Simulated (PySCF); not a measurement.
# SiSn (triplet): the SCF solver's settings

Aim: find out which solver settings change the answer for SiSn (triplet).

Computed with PySCF 2.14.0. Level: method and basis as typed in the scripts.

5 further runs of the same task are left out: 2 for a known fault of the program, 3 that didn't finish.

### Step 1. The starting structure

SiSn (triplet): 2 atoms, charge 0, spin multiplicity 3.

Bond lengths: Si1–Sn2 2.342 Å.

### Step 2. The run that the others are compared with

The input, input.py:

```python
from pyscf import gto, scf

mol = gto.M(
    atom='Si 0 0 0; Sn 0 0 2.342',
    basis='def2-svp',
    ecp={'Sn': 'def2-svp'},
    charge=0,
    spin=2,
    verbose=4,
)
mf = scf.ROHF(mol)
mf.kernel()
mf.dip_moment()
print('orbital energies (hartree):', mf.mo_energy[..., max(0, mol.nelec[1]-3):mol.nelec[0]+3].round(4))
```

Started as:

```sh
$ OMP_NUM_THREADS=1 python input.py
```

Its log is not repeated here.

It gives: E(SCF) = -502.104730 Eh, 15 cycles, μ = 0.91 D.

The bond length is a typed value, not an optimised one. The triplet is typed in the script; nothing here shows that it is the ground state.

### Step 3. Smearing width 0.01 hartree

Run 1 changes smearing width: none → 0.01 hartree.

Changes to input.py since step 2:

```diff
@@ -11,2 +11,3 @@
 mf = scf.ROHF(mol)
+mf = scf.addons.smearing_(mf, sigma=0.01, method='fermi')
 mf.kernel()
```

Started as:

```sh
$ OMP_NUM_THREADS=1 python input.py
```

What it wrote:

```text
PySCF version 2.14.0

[INPUT] verbose = 4
[INPUT] num. atoms = 2
[INPUT] num. electrons = 36
[INPUT] charge = 0
[INPUT] spin (= nelec alpha-beta = 2S) = 2
[INPUT] symmetry False subgroup None
[INPUT] Mole.unit = angstrom
[INPUT] Symbol           X                Y                Z      unit          X                Y                Z       unit  Magmom
[INPUT]  1 Si     0.000000000000   0.000000000000   0.000000000000 AA    0.000000000000   0.000000000000   0.000000000000 Bohr   0.0
[INPUT]  2 Sn     0.000000000000   0.000000000000   2.342000000000 AA    0.000000000000   0.000000000000   4.425738583731 Bohr   0.0

nuclear repulsion = 69.5929039126217
number of shells = 18
number of NR pGTOs = 97
number of NR cGTOs = 44
basis = def2-svp
ecp = {'Sn': 'def2-svp'}

******** <class 'pyscf.scf.smearing.SmearingRHF'> ********
method = SmearingRHF
initial guess = minao
damping factor = 0
level_shift factor = 0
DIIS = <class 'pyscf.scf.diis.CDIIS'>
diis_start_cycle = 1
diis_space = 8
diis_damp = 0
SCF conv_tol = 1e-09
SCF conv_tol_grad = None
SCF max_cycles = 50
direct_scf = True
direct_scf_tol = 1e-13

WARN: Invalid number of electrons 36 for RHF method.

Set gradient conv threshold to 3.16228e-05
Initial guess from minao.
init E= -478.901636032816
    sigma = 0.01  Optimized mu = -0.635448571878  entropy = 0.190928430944
    Total E(T) = -500.391662927896  Free energy = -500.393572212205  E0 = -500.392617570051
cycle= 1 E= -500.391662927896  delta_E= -21.5  |g|= 1.69  |ddm|= 6.41
    sigma = 0.01  Optimized mu = -0.157050589282  entropy = 7.96460435781e-05
    Total E(T) = -499.269210550673  Free energy = -499.269211347134  E0 = -499.269210948904
cycle= 2 E= -499.269210550673  delta_E= 1.12  |g|= 2.58  |ddm|= 5.61
    sigma = 0.01  Optimized mu = -0.100077374277  entropy = 0.419511240924
    Total E(T) = -501.938815023785  Free energy = -501.943010136194  E0 = -501.940912579989
cycle= 3 E= -501.938815023785  delta_E= -2.67  |g|= 0.381  |ddm|= 3.49
    sigma = 0.01  Optimized mu = -0.186380440166  entropy = 0.018530334731
    Total E(T) = -502.007002910324  Free energy = -502.007188213672  E0 = -502.007095561998
cycle= 4 E= -502.007002910324  delta_E= -0.0682  |g|= 0.388  |ddm|= 0.934
    sigma = 0.01  Optimized mu = -0.163057533186  entropy = 0.00636820611721
    Total E(T) = -502.042240472946  Free energy = -502.042304155007  E0 = -502.042272313977
cycle= 5 E= -502.042240472946  delta_E= -0.0352  |g|= 0.0663  |ddm|= 0.324
    sigma = 0.01  Optimized mu = -0.162698781422  entropy = 0.0040027077007
    Total E(T) = -502.044494519392  Free energy = -502.044534546469  E0 = -502.04451453293
cycle= 6 E= -502.044494519392  delta_E= -0.00225  |g|= 0.00658  |ddm|= 0.123
    sigma = 0.01  Optimized mu = -0.160032622763  entropy = 0.0039757415239
    Total E(T) = -502.044553880957  Free energy = -502.044593638373  E0 = -502.044573759665
cycle= 7 E= -502.044553880957  delta_E= -5.94e-05  |g|= 0.00554  |ddm|= 0.0233
    sigma = 0.01  Optimized mu = -0.160276473855  entropy = 0.00397372372905
    Total E(T) = -502.044565571788  Free energy = -502.044605309025  E0 = -502.044585440406
cycle= 8 E= -502.044565571788  delta_E= -1.17e-05  |g|= 0.000322  |ddm|= 0.0073
    sigma = 0.01  Optimized mu = -0.160260408916  entropy = 0.00396632409285
    Total E(T) = -502.044566271311  Free energy = -502.044605934552  E0 = -502.044586102932
cycle= 9 E= -502.044566271311  delta_E= -7e-07  |g|= 0.000244  |ddm|= 0.00227
    sigma = 0.01  Optimized mu = -0.160243401077  entropy = 0.00395967751187
    Total E(T) = -502.044566620578  Free energy = -502.044606217353  E0 = -502.044586418965
cycle= 10 E= -502.044566620578  delta_E= -3.49e-07  |g|= 3.84e-05  |ddm|= 0.00234
    sigma = 0.01  Optimized mu = -0.160241359165  entropy = 0.00395866721638
    Total E(T) = -502.044566638948  Free energy = -502.04460622562  E0 = -502.044586432284
cycle= 11 E= -502.044566638948  delta_E= -1.84e-08  |g|= 4e-06  |ddm|= 0.000461
    sigma = 0.01  Optimized mu = -0.16024092955  entropy = 0.00395892467933
    Total E(T) = -502.044566636398  Free energy = -502.044606225645  E0 = -502.044586431021
cycle= 12 E= -502.044566636398  delta_E= 2.55e-09  |g|= 6.19e-07  |ddm|= 2.01e-05
    sigma = 0.01  Optimized mu = -0.160240762996  entropy = 0.00395893833484
    Total E(T) = -502.044566636263  Free energy = -502.044606225647  E0 = -502.044586430955
cycle= 13 E= -502.044566636263  delta_E= 1.35e-10  |g|= 1.97e-07  |ddm|= 6.19e-06
    sigma = 0.01  Optimized mu = -0.160240757967  entropy = 0.00395893695727
    Total E(T) = -502.044566636276  Free energy = -502.044606225646  E0 = -502.044586430961
Extra cycle  E= -502.044566636276  delta_E= -1.3e-11  |g|= 1.74e-07  |ddm|= 5.5e-07
converged SCF energy = -502.044566636276
Dipole moment(X, Y, Z, Debye): -0.00000, -0.00000,  1.14249
orbital energies (hartree): [-0.6544 -0.4414 -0.26   -0.26   -0.0674  0.0324  0.0324  0.1572]
```

It took 1.4 s on 1 thread of Arm Neoverse N1, shared host.

The smearing width (0.01 hartree) was meant as a poor choice, so the numbers below may not describe SiSn (triplet) as the base run means it. Outcome: E(SCF) = -502.044567 Eh, 13 cycles, μ = 1.14 D.

Smearing with one chemical potential does not keep the typed spin. The energy is that at the smeared occupations, without the entropy term. Smearing with one chemical potential need not keep the typed spin, and ⟨S²⟩ has no meaning at fractional occupations.

### Step 4. Convergence threshold 1e-05 hartree

Run 2 changes convergence threshold: default → 1e-05 hartree.

Changes to input.py since step 2:

```diff
@@ -11,2 +11,3 @@
 mf = scf.ROHF(mol)
+mf.conv_tol = 1e-05
 mf.kernel()
```

Started as:

```sh
$ OMP_NUM_THREADS=1 python input.py
```

What it wrote:

```text
[... 20 set-up lines left out, the same as in an earlier log ...]
******** <class 'pyscf.scf.rohf.ROHF'> ********
method = ROHF
[... 7 set-up lines left out, the same as in an earlier log ...]
SCF conv_tol = 1e-05
[... 4 set-up lines left out, the same as in an earlier log ...]
num. doubly occ = 17  num. singly occ = 2
Set gradient conv threshold to 0.00316228
init E= -478.901636032815
  HOMO = -0.586838749409857  LUMO = -0.364136906462791  gap/eV = 6.06003
cycle= 1 E= -500.845936214454  delta_E= -21.9  |g|= 1.71  |ddm|= 4.53
  HOMO = -0.0383307576115044  LUMO = 0.0903761445002902  gap/eV = 3.50229
cycle= 2 E= -500.659093426239  delta_E= 0.187  |g|= 1.65  |ddm|= 4.15
  HOMO = -0.0652689311446792  LUMO = 0.0374201394807905  gap/eV = 2.79431
cycle= 3 E= -502.024166482884  delta_E= -1.37  |g|= 0.293  |ddm|= 2.75
  HOMO = -0.153175098902608  LUMO = 0.0185368956642251  gap/eV = 4.67252
cycle= 4 E= -502.080085424055  delta_E= -0.0559  |g|= 0.177  |ddm|= 0.789
  HOMO = -0.147761348940392  LUMO = 0.0372759732752261  gap/eV = 5.03512
cycle= 5 E= -502.103027496527  delta_E= -0.0229  |g|= 0.0295  |ddm|= 0.277
  HOMO = -0.152640074119267  LUMO = 0.0382008042693685  gap/eV = 5.19304
cycle= 6 E= -502.104210824035  delta_E= -0.00118  |g|= 0.00715  |ddm|= 0.0765
  HOMO = -0.150387533598377  LUMO = 0.0389651794910966  gap/eV = 5.15255
cycle= 7 E= -502.104421521149  delta_E= -0.000211  |g|= 0.00392  |ddm|= 0.0315
  HOMO = -0.150235683806913  LUMO = 0.0388016628040924  gap/eV = 5.14397
cycle= 8 E= -502.104540732223  delta_E= -0.000119  |g|= 0.00343  |ddm|= 0.025
  HOMO = -0.14999276467311  LUMO = 0.0391058217641797  gap/eV = 5.14563
cycle= 9 E= -502.104662469947  delta_E= -0.000122  |g|= 0.00185  |ddm|= 0.0346
  HOMO = -0.149674002677913  LUMO = 0.0394437166795144  gap/eV = 5.14616
cycle= 10 E= -502.104728769169  delta_E= -6.63e-05  |g|= 0.00057  |ddm|= 0.0456
  HOMO = -0.14913598294936  LUMO = 0.0395147874886473  gap/eV = 5.13345
cycle= 11 E= -502.10473019375  delta_E= -1.42e-06  |g|= 0.000209  |ddm|= 0.00535
  HOMO = -0.149285674516917  LUMO = 0.0395212161692008  gap/eV = 5.13770
Extra cycle  E= -502.1047303083  delta_E= -1.15e-07  |g|= 0.000132  |ddm|= 0.000648
converged SCF energy = -502.1047303083
Dipole moment(X, Y, Z, Debye): -0.00000, -0.00000,  0.91145
orbital energies (hartree): [-0.6529 -0.4414 -0.2581 -0.1691 -0.1493  0.0395  0.045   0.1601]
```

It took 1.3 s on 1 thread of Arm Neoverse N1, shared host.

Result: E(SCF) = -502.104730 Eh (no change), 11 cycles, μ = 0.91 D.

### Step 5. Level shift 0.3 hartree

Run 3 changes level shift: none → 0.3 hartree.

Changes to input.py since step 2:

```diff
@@ -11,2 +11,3 @@
 mf = scf.ROHF(mol)
+mf.level_shift = 0.3
 mf.kernel()
```

Started as:

```sh
$ OMP_NUM_THREADS=1 python input.py
```

What it wrote:

```text
[... 24 set-up lines left out, the same as in an earlier log ...]
level_shift factor = 0.3
[... 11 set-up lines left out, the same as in an earlier log ...]
init E= -478.901636032815
  HOMO = -0.404771038743085  LUMO = -0.141626408628604  gap/eV = 7.16053
cycle= 1 E= -501.215947763396  delta_E= -22.3  |g|= 1.55  |ddm|= 4.26
  HOMO = 0.0748829683765076  LUMO = 0.270750607172054  gap/eV = 5.32983
cycle= 2 E= -501.868986601994  delta_E= -0.653  |g|= 0.725  |ddm|= 2.66
  HOMO = 0.0801640967813455  LUMO = 0.333992953452518  gap/eV = 6.90704
cycle= 3 E= -502.091344101375  delta_E= -0.222  |g|= 0.114  |ddm|= 0.834
  HOMO = 0.0016935555288724  LUMO = 0.34068782516335  gap/eV = 9.22450
cycle= 4 E= -502.101593399065  delta_E= -0.0102  |g|= 0.0304  |ddm|= 0.184
  HOMO = 0.00284899758827784  LUMO = 0.341328700406653  gap/eV = 9.21050
cycle= 5 E= -502.103217651377  delta_E= -0.00162  |g|= 0.0156  |ddm|= 0.0684
  HOMO = 0.000221228391258491  LUMO = 0.33981983981311  gap/eV = 9.24095
cycle= 6 E= -502.103811345669  delta_E= -0.000594  |g|= 0.0102  |ddm|= 0.0383
  HOMO = 0.000929051781935166  LUMO = 0.340016674188251  gap/eV = 9.22704
cycle= 7 E= -502.104204106501  delta_E= -0.000393  |g|= 0.00815  |ddm|= 0.0381
  HOMO = 0.00072043753432853  LUMO = 0.339832023100137  gap/eV = 9.22770
cycle= 8 E= -502.104496066406  delta_E= -0.000292  |g|= 0.00594  |ddm|= 0.0425
  HOMO = 0.00053863902023123  LUMO = 0.339665919815231  gap/eV = 9.22812
cycle= 9 E= -502.104632611826  delta_E= -0.000137  |g|= 0.00415  |ddm|= 0.032
  HOMO = 0.000925994003016396  LUMO = 0.339728271697343  gap/eV = 9.21928
cycle= 10 E= -502.104692093287  delta_E= -5.95e-05  |g|= 0.00303  |ddm|= 0.025
  HOMO = 0.000965555597182432  LUMO = 0.339738370742261  gap/eV = 9.21848
cycle= 11 E= -502.10470826422  delta_E= -1.62e-05  |g|= 0.00215  |ddm|= 0.0111
  HOMO = 0.000906379922510817  LUMO = 0.339656556879578  gap/eV = 9.21786
cycle= 12 E= -502.10471724136  delta_E= -8.98e-06  |g|= 0.00142  |ddm|= 0.00617
  HOMO = 0.000960790964777799  LUMO = 0.339648918825436  gap/eV = 9.21617
cycle= 13 E= -502.104722295325  delta_E= -5.05e-06  |g|= 0.000954  |ddm|= 0.0046
  HOMO = 0.000904432041743911  LUMO = 0.339615477157457  gap/eV = 9.21680
cycle= 14 E= -502.104725633355  delta_E= -3.34e-06  |g|= 0.000666  |ddm|= 0.00423
  HOMO = 0.000825624773544545  LUMO = 0.339585918107844  gap/eV = 9.21814
cycle= 15 E= -502.104728127958  delta_E= -2.49e-06  |g|= 0.000444  |ddm|= 0.00409
  HOMO = 0.000781111219223439  LUMO = 0.33956093125027  gap/eV = 9.21867
cycle= 16 E= -502.104729437797  delta_E= -1.31e-06  |g|= 0.000299  |ddm|= 0.0031
  HOMO = 0.000735311526855516  LUMO = 0.339542230126476  gap/eV = 9.21941
cycle= 17 E= -502.104730190993  delta_E= -7.53e-07  |g|= 0.000219  |ddm|= 0.00319
  HOMO = 0.000738133907248899  LUMO = 0.339544091679268  gap/eV = 9.21938
cycle= 18 E= -502.104730365489  delta_E= -1.74e-07  |g|= 0.000136  |ddm|= 0.00124
  HOMO = 0.000719309774696999  LUMO = 0.339535601302562  gap/eV = 9.21966
cycle= 19 E= -502.104730447499  delta_E= -8.2e-08  |g|= 8.31e-05  |ddm|= 0.001
  HOMO = 0.00071781355809351  LUMO = 0.339533823499607  gap/eV = 9.21965
cycle= 20 E= -502.104730470792  delta_E= -2.33e-08  |g|= 4.7e-05  |ddm|= 0.000495
  HOMO = 0.000717293593192461  LUMO = 0.339533940168041  gap/eV = 9.21967
cycle= 21 E= -502.104730476928  delta_E= -6.14e-09  |g|= 2.57e-05  |ddm|= 0.000254
  HOMO = 0.000716286101503927  LUMO = 0.339533164033228  gap/eV = 9.21968
cycle= 22 E= -502.104730478408  delta_E= -1.48e-09  |g|= 1.34e-05  |ddm|= 0.000123
  HOMO = 0.00071731233955984  LUMO = 0.339533455509083  gap/eV = 9.21966
cycle= 23 E= -502.104730478744  delta_E= -3.36e-10  |g|= 6.47e-06  |ddm|= 5.92e-05
  HOMO = -0.149282568013885  LUMO = 0.0395337734269714  gap/eV = 5.13795
Extra cycle  E= -502.104730478802  delta_E= -5.89e-11  |g|= 4.39e-06  |ddm|= 1.96e-05
converged SCF energy = -502.104730478802
Dipole moment(X, Y, Z, Debye): -0.00000, -0.00000,  0.91412
orbital energies (hartree): [-0.6528 -0.4414 -0.2581 -0.1691 -0.1493  0.0395  0.045   0.1601]
```

Run time: 1.4 s. Hardware: 1 thread of Arm Neoverse N1, shared host.

Outcome: E(SCF) = -502.104730 Eh (no change), 23 cycles, μ = 0.91 D.

[end of part 1 of 2]
